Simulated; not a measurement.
**CH5B2NO: trial inputs and their diagnosis**

Aim: try 3 inputs for CH5B2NO as typed, read how each ends, and find what has to change.

Program: an electronic-structure code, Gaussian basis. Level of theory: the settings change from run to run. These are calculated values, not measurements.

### 1 The relaxed structure

The structure was relaxed beforehand with PBE0-D4 in a triple-zeta def2 set.

10 atoms, charge 0, spin multiplicity 1.

Atoms are counted from 1 here; the program's logs count them from 0.

Bond lengths: B1–C2 1.530 Å, B1–B4 1.719 Å, B1–H6 1.219 Å, B1–H7 1.194 Å, C2–N3 1.326 Å, C2–O5 1.367 Å, N3–H8 1.004 Å, N3–H9 1.007 Å, B4–O5 1.408 Å, B4–H10 1.192 Å. Angles: C2–B1–B4 68.0°, C2–B1–H6 107.5°, C2–B1–H7 125.3°, B4–B1–H6 86.0°, B4–B1–H7 135.7°, H6–B1–H7 120.3°, B1–C2–N3 135.7°, B1–C2–O5 105.5°, N3–C2–O5 115.4°, C2–N3–H8 119.3°, C2–N3–H9 121.2°, H8–N3–H9 119.3°, B1–B4–O5 94.7°, B1–B4–H10 144.3°, O5–B4–H10 121.0°, C2–O5–B4 82.1°.

### 2 Try 1

The input, in.yaml:

```yaml
crystal:
  periodic: [false, false, false]
  atoms:
    - {symbol: B, position_ang: [-0.691387, 0.435105, 0.873962]}
    - {symbol: C, position_ang: [-0.149709, -0.362866, -0.314069]}
    - {symbol: N, position_ang: [0.372426, -1.568993, -0.487267]}
    - {symbol: B, position_ang: [0.360309, 1.375691, -0.107214]}
    - {symbol: O, position_ang: [0.204437, 0.568787, -1.250254]}
    - {symbol: H, position_ang: [-1.582656, 1.154032, 0.457223]}
    - {symbol: H, position_ang: [-0.697288, 0.063732, 2.008623]}
    - {symbol: H, position_ang: [0.175701, -2.290585, 0.181890]}
    - {symbol: H, position_ang: [1.016303, -1.755264, -1.238497]}
    - {symbol: H, position_ang: [1.075063, 2.329159, -0.121496]}
basis:
  gaussian: {orbitals: STO-3G}
magnetization: {spin_polarized: true, initial_magnetization: 1}
hamiltonian: {xc: {name: r2SCAN0}, dispersion: d3bjatm}
scf: {lower_state_search: full}
output: {forces: true}
```

On the command line:

```console
$ dft run in.yaml --threads 2 --pin off --events-out ev --progress --plain --max-ram 4352MiB
```

The log of the run:

```text
Error: a molecule whose nuclei and cores have a total charge of 36 cannot have a net charge of 0 together with 1 unpaired electrons
```

It took 0.05 s on 2 threads of Intel Xeon 6975P-C, shared host.

**Diagnosis.** The program refused the input. The number of unpaired electrons doesn't fit the electron count. Fix: make charge and initial_magnetization agree: an even electron count takes an even number of unpaired electrons.

### 3 Try 2

The input, in.yaml:

```yaml
crystal:
  periodic: [true, true, true]
  atoms:
    - {symbol: B, position_ang: [-0.691387, 0.435105, 0.873962]}
    - {symbol: C, position_ang: [-0.149709, -0.362866, -0.314069]}
    - {symbol: N, position_ang: [0.372426, -1.568993, -0.487267]}
    - {symbol: B, position_ang: [0.360309, 1.375691, -0.107214]}
    - {symbol: O, position_ang: [0.204437, 0.568787, -1.250254]}
    - {symbol: H, position_ang: [-1.582656, 1.154032, 0.457223]}
    - {symbol: H, position_ang: [-0.697288, 0.063732, 2.008623]}
    - {symbol: H, position_ang: [0.175701, -2.290585, 0.181890]}
    - {symbol: H, position_ang: [1.016303, -1.755264, -1.238497]}
    - {symbol: H, position_ang: [1.075063, 2.329159, -0.121496]}
basis:
  gaussian: {orbitals: aug-cc-pVDZ, nuclear_model: gaussian}
magnetization: {spin_polarized: true, initial_magnetization: 2}
hamiltonian: {xc: {name: r2SCAN50}}
output: {forces: true}
```

The command is unchanged.

The log of the run:

```text
Error: YAML parse error: error: line 2 column 3: crystal: missing field `lattice` (a structure is typed as `lattice` and `atoms`, a molecule's as `atoms` in Å alone, or read from a run's directory, `checkpoint`)
 --> <input>:2:3
  |
1 | crystal:
2 |   periodic: [true, true, true]
  |   ^ crystal: missing field `lattice` (a structure is typed as `lattice` and `atoms`, a molecule's as `atoms` in Å alone, or read from a run's directory, `checkpoint`)
3 |   atoms:
4 |     - {symbol: B, position_ang: [-0.691387, 0.435105, 0.873962]}
  |
```

It took 0.05 s on 2 threads of Intel Xeon 6975P-C, shared host.

Diagnosis: Refused before any calculation. The molecule is marked periodic without a cell. It also asks for charge 0 and multiplicity 3, another species or state than the molecule above. To mend it, set periodic to false, or give a lattice, and set charge and spin to those of the species named.

### 4 Try 3

The input, in.yaml:

```yaml
crystal:
  periodic: [true, true, true]
  atoms:
    - {symbol: B, position_ang: [-0.691387, 0.435105, 0.873962]}
    - {symbol: C, position_ang: [-0.149709, -0.362866, -0.314069]}
    - {symbol: N, position_ang: [0.372426, -1.568993, -0.487267]}
    - {symbol: B, position_ang: [0.360309, 1.375691, -0.107214]}
    - {symbol: O, position_ang: [0.204437, 0.568787, -1.250254]}
    - {symbol: H, position_ang: [-1.582656, 1.154032, 0.457223]}
    - {symbol: H, position_ang: [-0.697288, 0.063732, 2.008623]}
    - {symbol: H, position_ang: [0.175701, -2.290585, 0.181890]}
    - {symbol: H, position_ang: [1.016303, -1.755264, -1.238497]}
    - {symbol: H, position_ang: [1.075063, 2.329159, -0.121496]}
basis:
  gaussian: {orbitals: def2-TZVPP}
magnetization: {spin_polarized: true, initial_magnetization: 0}
hamiltonian: {xc: {name: rPW86-PBE}, dispersion: d3bj}
scf: {lower_state_search: off}
output: {forces: true}
```

Launched as before.

The log of the run:

```text
Error: YAML parse error: error: line 2 column 3: crystal: missing field `lattice` (a structure is typed as `lattice` and `atoms`, a molecule's as `atoms` in Å alone, or read from a run's directory, `checkpoint`)
 --> <input>:2:3
  |
1 | crystal:
2 |   periodic: [true, true, true]
  |   ^ crystal: missing field `lattice` (a structure is typed as `lattice` and `atoms`, a molecule's as `atoms` in Å alone, or read from a run's directory, `checkpoint`)
3 |   atoms:
4 |     - {symbol: B, position_ang: [-0.691387, 0.435105, 0.873962]}
  |
```

Run time: 0.05 s. Hardware: 2 threads of Intel Xeon 6975P-C, shared host.

What is wrong: The program refused the input. The molecule is marked periodic without a cell. Fix: set periodic to false, or give a lattice.

### 5 How the tries ended

```
try                 level    ended                                                            cause    time
  1        r2SCAN0/STO-3G  refused  the number of unpaired electrons doesn't fit the electron count  0.05 s
  2  r2SCAN50/aug-cc-pVDZ  refused                   the molecule is marked periodic without a cell  0.05 s
  3  rPW86-PBE/def2-TZVPP  refused                   the molecule is marked periodic without a cell  0.05 s
```

3 refused. A refusal costs next to no computing time.
